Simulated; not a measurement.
A trace of molecular dynamics of a periodic cell of 16 atoms, AlN (surface AlN(001)).

All numbers below come from DFT PBE, scalar-relativistic, plane waves, PAW. Settings: accuracy low, cutoff 420 eV, k mesh 2x2x1, fermi-dirac smearing 0.02 eV, no spin polarisation.

| Item | Value |
| --- | --- |
| ensemble | NVT, Nosé–Hoover chain |
| set temperature | 500 K |
| thermostat | time constant 50 fs, chain length 3 |
| atoms held | 1, 5, 9, 13 |
| seed | 698130 |

```tsv
time (fs)	T (K)	potential energy less start (eV)	conserved less start (meV/atom)
0.0	500	0.000	0.00
8.0	280	0.344	0.07
16.0	194	0.485	0.10
24.0	474	0.076	0.03
32.0	579	-0.034	0.05
40.0	698	-0.165	0.15
48.0	1691	-1.661	0.17
56.0	3601	-5.082	0.42
64.0	3462	-7.323	3.38
72.0	3878	-10.173	-1.83
80.0	2769	-9.620	-4.79
88.0	1470	-8.562	-2.16
96.0	1740	-9.757	-2.94
104.0	845	-8.884	-2.83
112.0	839	-9.346	-2.77
120.0	676	-9.326	-2.77
128.0	1176	-10.447	-3.55
136.0	979	-10.451	-3.89
144.0	373	-9.737	-3.07
152.0	597	-10.198	-3.28
160.0	353	-9.962	-2.73
168.0	543	-10.424	-3.34
176.0	509	-10.467	-3.32
184.0	457	-10.526	-3.31
192.0	615	-10.897	-3.52
200.0	402	-10.653	-3.34
```

Q: Can this run be trusted? Judge the integration.

A: The conserved energy wandered by up to 7.4 meV per atom (net -3.3 meV per atom), which is poor conservation. The mean temperature of the second half is 31 % above the set value. A run of 0.2 ps of so small a system gives no equilibrium averages. Limits of this set-up: coarse k mesh, thin slab, slab without dipole correction, low accuracy level. The time step was 1 fs.

The run took 17 min on 1 thread of Arm Neoverse V2, with other jobs on the host, peak memory 0.74 GiB.
